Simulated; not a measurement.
# Cl5Ta: molecular dynamics, part 2 of 2

The plan is to follow the molecule's vibrations and see whether its bonds hold. The start is relaxed first. Runs: 250 steps of 2 fs under a Langevin thermostat at 300 K; 250 steps of 2 fs under a Langevin thermostat at 100 K.

RHF/def2-SVP. The steps go on from the part before.

## (7) Run 2

250 steps of 2 fs under a Langevin thermostat at 100 K, starting from the last frame of an earlier run, with new velocities.

input.yaml

```yaml
crystal:
  periodic: [false, false, false]
  atoms:
    - { symbol: Ta, position_ang: [-0.536908, -0.089742, 0.388552] }
    - { symbol: Cl, position_ang: [1.64341, -0.518221, 0.708538] }
    - { symbol: Cl, position_ang: [-1.033101, 0.095239, 2.720233] }
    - { symbol: Cl, position_ang: [-0.240721, -0.20128, -1.896554] }
    - { symbol: Cl, position_ang: [-0.965525, 2.142829, 0.223728] }
    - { symbol: Cl, position_ang: [-2.123782, -1.852097, 0.178147] }
basis:
  gaussian: { orbitals: def2-SVP }
hamiltonian:
  xc: hf
md:
  timestep: 2.0
  n_steps: 250
  ensemble: nvt_langevin
  temperature: 100.0
  initial_velocities: maxwell_boltzmann
  seed: 275553
  friction: 0.01
```

On the command line:

```bash
> dft run input.yaml --threads 2 --pin off --max-ram 3072MiB --backend cpu --events-out ev --progress --plain --runs-dir out
```

Output, shortened:

```text
Warning: RAYON_NUM_THREADS=2 ignored (pool sized by the plan → 2); use --threads N
[...]
Functional definition: HF
[...]
1207 factors; integrals over basis functions are off by at most 3.0e-4 eV
[...]
mean field -64040.41626725 eV, -2353.4418896683 hartree, gradient 1.5e-5 eV, S^2 0.000000; 0 other end points of the search recorded, 0 dependent functions left out
[...]
reference -64040.41626725 eV, -2353.4418896683 hartree; 49, 49 occupied and 73, 73 virtual orbitals, 1207 factors
md step     0: t =     0.00 fs  T =    83.3 K  F+E_penalty+E_count = -64040.41626725 eV  E_kin = 0.064630 eV  (38 SCF iters)
[...]
md step    30: t =    60.00 fs  T =   113.5 K  F+E_penalty+E_count = -64040.50389538 eV  E_kin = 0.088026 eV  (39 SCF iters)
[...]
md step    60: t =   120.00 fs  T =    83.9 K  F+E_penalty+E_count = -64040.45951071 eV  E_kin = 0.065063 eV  (39 SCF iters)
[...]
md step    90: t =   180.00 fs  T =   138.7 K  F+E_penalty+E_count = -64040.49420079 eV  E_kin = 0.107564 eV  (39 SCF iters)
[...]
md step   120: t =   240.00 fs  T =   107.0 K  F+E_penalty+E_count = -64040.44824540 eV  E_kin = 0.082982 eV  (38 SCF iters)
md step   121: t =   242.00 fs  T =   112.9 K  F+E_penalty+E_count = -64040.45290147 eV  E_kin = 0.087558 eV  (39 SCF iters)
md step   122: t =   244.00 fs  T =   103.1 K  F+E_penalty+E_count = -64040.45751484 eV  E_kin = 0.079994 eV  (39 SCF iters)
```

## (8) More of the same log: dynamics from the last frame of an earlier run

Output, continued, shortened:

```text
md step   123: t =   246.00 fs  T =   113.5 K  F+E_penalty+E_count = -64040.46149745 eV  E_kin = 0.088034 eV  (39 SCF iters)
[...]
md step   155: t =   310.00 fs  T =   112.6 K  F+E_penalty+E_count = -64040.50770284 eV  E_kin = 0.087364 eV  (39 SCF iters)
[...]
md step   187: t =   374.00 fs  T =    81.5 K  F+E_penalty+E_count = -64040.46793306 eV  E_kin = 0.063217 eV  (39 SCF iters)
[...]
md step   219: t =   438.00 fs  T =   121.1 K  F+E_penalty+E_count = -64040.50941145 eV  E_kin = 0.093930 eV  (40 SCF iters)
[...]
md step   249: t =   498.00 fs  T =   168.8 K  F+E_penalty+E_count = -64040.49544879 eV  E_kin = 0.130892 eV  (39 SCF iters)
[...]
md step   250: t =   500.00 fs  T =   151.9 K  F+E_penalty+E_count = -64040.50017208 eV  E_kin = 0.117845 eV  (38 SCF iters)
Total energy: -64040.50017208 eV, -2353.4449731139 hartree
Atom 0 at    -0.671069    -0.124661     0.274183 Å, force     0.171337     0.283627    -0.985534 eV/Å
Atom 1 at     1.552284    -0.462940     0.813961 Å, force    -0.134778     0.006413     0.119639 eV/Å
Atom 2 at    -1.163275     0.106785     2.518600 Å, force    -0.068218    -0.077137     0.443583 eV/Å
Atom 3 at     0.026335    -0.201063    -2.006238 Å, force    -0.332759     0.038858     0.472244 eV/Å
Atom 4 at    -1.634813     1.957429    -0.086528 Å, force     0.227985    -0.339525    -0.070571 eV/Å
Atom 5 at    -2.065665    -1.926046     0.021350 Å, force     0.136433     0.087764     0.020638 eV/Å
Dipole moment:    -0.081363    -0.063516     0.124265 e Å
```

Wall time 11 min (2 threads of Arm Neoverse V1, shared host); peak memory 0.32 GiB.

## (9) Frames and traces

The trajectory, every 13 steps (energies from step 0):

```
time (fs)  T (K)  potential energy change (meV/atom)
      0.0     83                                 0.0
     26.0    175                               -10.3
     52.0     90                                -9.2
     78.0    138                               -12.7
    104.0    166                               -15.2
    130.0     90                                -7.2
    156.0     94                               -13.2
    182.0    129                               -12.1
    208.0    172                               -10.6
    234.0    110                                -3.9
    260.0     99                                -5.4
    286.0    118                               -13.2
    312.0    101                               -15.1
    338.0    119                               -14.8
    364.0    101                                -9.0
    390.0    120                                -9.7
    416.0    120                               -16.5
    442.0    121                               -15.2
    468.0    125                                -6.7
    494.0    147                               -11.1
    500.0    152                               -14.0
```

time (fs), T (K) and a bar:
```
      0.0         83 
     22.0        158 ####################
     44.0        101 #####
     66.0        145 #################
     86.0        138 ###############
    108.0        195 ##############################
    130.0         90 ##
    152.0         84 
    174.0        179 ##########################
    196.0         84 
    218.0        115 #########
    240.0        107 ######
    260.0         99 ####
    282.0        103 #####
    304.0        103 #####
    326.0         94 ###
    348.0         95 ###
    370.0         86 #
    392.0        104 ######
    414.0        116 #########
    434.0        125 ###########
    456.0        171 ########################
    478.0         90 ##
    500.0        152 ###################
```

Maxima of the velocity power spectrum (cm⁻¹, relative height; resolution about 130 cm⁻¹): 170 (100), 380 (64).

## (10) Frames from the trajectory

Extended XYZ, with forces in eV/Å:

```xyz
6
time_fs=62.0 T=127 dE=-0.0944
Ta   -0.557   -0.098    0.355    0.469    0.777    0.150
Cl    1.642   -0.536    0.805    0.199   -0.205   -0.111
Cl   -0.949   -0.038    2.666   -0.162    0.008    0.049
Cl   -0.156   -0.227   -1.947    0.058   -0.003   -0.087
Cl   -1.007    2.153    0.180   -0.137   -0.164   -0.003
Cl   -2.151   -1.707    0.128   -0.428   -0.413    0.001
6
time_fs=124.0 T=64 dE=-0.0358
Ta   -0.560   -0.046    0.351    1.117   -0.518   -0.599
Cl    1.676   -0.649    0.796   -0.737    0.268    0.046
Cl   -1.046   -0.046    2.597    0.105    0.291    0.818
Cl   -0.016   -0.188   -1.933   -0.101   -0.096   -0.024
Cl   -1.226    2.105    0.044   -0.094    0.420    0.156
Cl   -2.177   -1.631    0.134   -0.290   -0.365   -0.397
6
time_fs=188.0 T=107 dE=-0.0581
Ta   -0.595   -0.052    0.296    0.352   -0.141    0.982
Cl    1.589   -0.540    0.853    0.082   -0.045   -0.149
Cl   -1.039    0.126    2.633   -0.019   -0.174   -0.371
Cl   -0.103   -0.229   -1.964    0.268    0.062   -0.385
Cl   -1.312    2.067    0.050   -0.187    0.864   -0.224
Cl   -2.194   -1.627    0.029   -0.497   -0.567    0.147
6
time_fs=250.0 T=110 dE=-0.0492
Ta   -0.664   -0.071    0.297   -0.252    0.554   -0.127
Cl    1.525   -0.474    0.803    0.419   -0.294   -0.022
Cl   -1.010    0.223    2.587   -0.377   -0.160    0.144
Cl   -0.136   -0.233   -1.958    0.103   -0.132   -0.420
Cl   -1.199    2.147   -0.057   -0.112   -0.176    0.094
Cl   -2.283   -1.708    0.028    0.219    0.209    0.330
6
time_fs=312.0 T=101 dE=-0.0904
Ta   -0.645   -0.033    0.287    0.323   -0.321   -0.655
Cl    1.555   -0.562    0.748   -0.253    0.094    0.118
Cl   -1.113    0.239    2.546    0.011   -0.157    0.292
Cl   -0.133   -0.316   -2.023   -0.242    0.235    0.467
Cl   -1.256    2.164   -0.014    0.041   -0.083   -0.289
Cl   -2.186   -1.746    0.128    0.119    0.233    0.067
6
time_fs=376.0 T=81 dE=-0.0527
Ta   -0.644   -0.049    0.219   -0.067   -0.023    0.977
Cl    1.501   -0.630    0.820    0.008    0.146   -0.468
Cl   -1.082    0.164    2.552   -0.038    0.109   -0.366
Cl   -0.269   -0.236   -2.083    0.123    0.037    0.171
Cl   -1.396    2.125   -0.041    0.136   -0.176   -0.105
Cl   -2.086   -1.816    0.191   -0.163   -0.093   -0.209
6
time_fs=438.0 T=121 dE=-0.0931
Ta   -0.709   -0.090    0.251    0.962    0.056    0.268
Cl    1.509   -0.556    0.748   -0.351    0.157    0.023
Cl   -1.184    0.149    2.542   -0.009   -0.055   -0.136
Cl   -0.163   -0.189   -2.018    0.000   -0.017   -0.210
Cl   -1.484    2.043   -0.102   -0.160    0.173    0.028
Cl   -2.002   -1.939    0.060   -0.442   -0.314    0.026
6
time_fs=500.0 T=152 dE=-0.0839
Ta   -0.671   -0.125    0.274    0.171    0.284   -0.986
Cl    1.552   -0.463    0.814   -0.135    0.006    0.120
Cl   -1.163    0.107    2.519   -0.068   -0.077    0.444
Cl    0.026   -0.201   -2.006   -0.333    0.039    0.472
Cl   -1.635    1.957   -0.086    0.228   -0.340   -0.071
Cl   -2.066   -1.926    0.021    0.136    0.088    0.021
```

Reading of run 2. Against a set 100 K the second half averages 114 K with a spread of 23 K. The bonding pattern survives the run.

## (11) Outcome

This closing draws on all 2 parts.

| quantity | value |
| --- | --- |
| relaxation of the start | 3 moves, 1.131 eV lower |
| run 1: length | 250 steps of 2 fs |
| run 1: temperature, first and last step | 250 and 241 K |
| run 1: temperature, second half | mean 291 K, from 176 to 427 K |
| run 1: potential energy, second half | +23 meV/atom from this run's first step |
| run 1: bonds formed or broken | 0 |
| run 2: length | 250 steps of 2 fs |
| run 2: temperature, first and last step | 83 and 152 K |
| run 2: temperature, second half | mean 114 K, from 69 to 183 K |
| run 2: potential energy, second half | -11 meV/atom from this run's first step |
| run 2: bonds formed or broken | 0 |

Mean temperatures of the second halves: 291 K, 114 K. No bond formed or broke in any run. A run of 500 fs with 6 atoms shows the motion but fixes no equilibrium value.
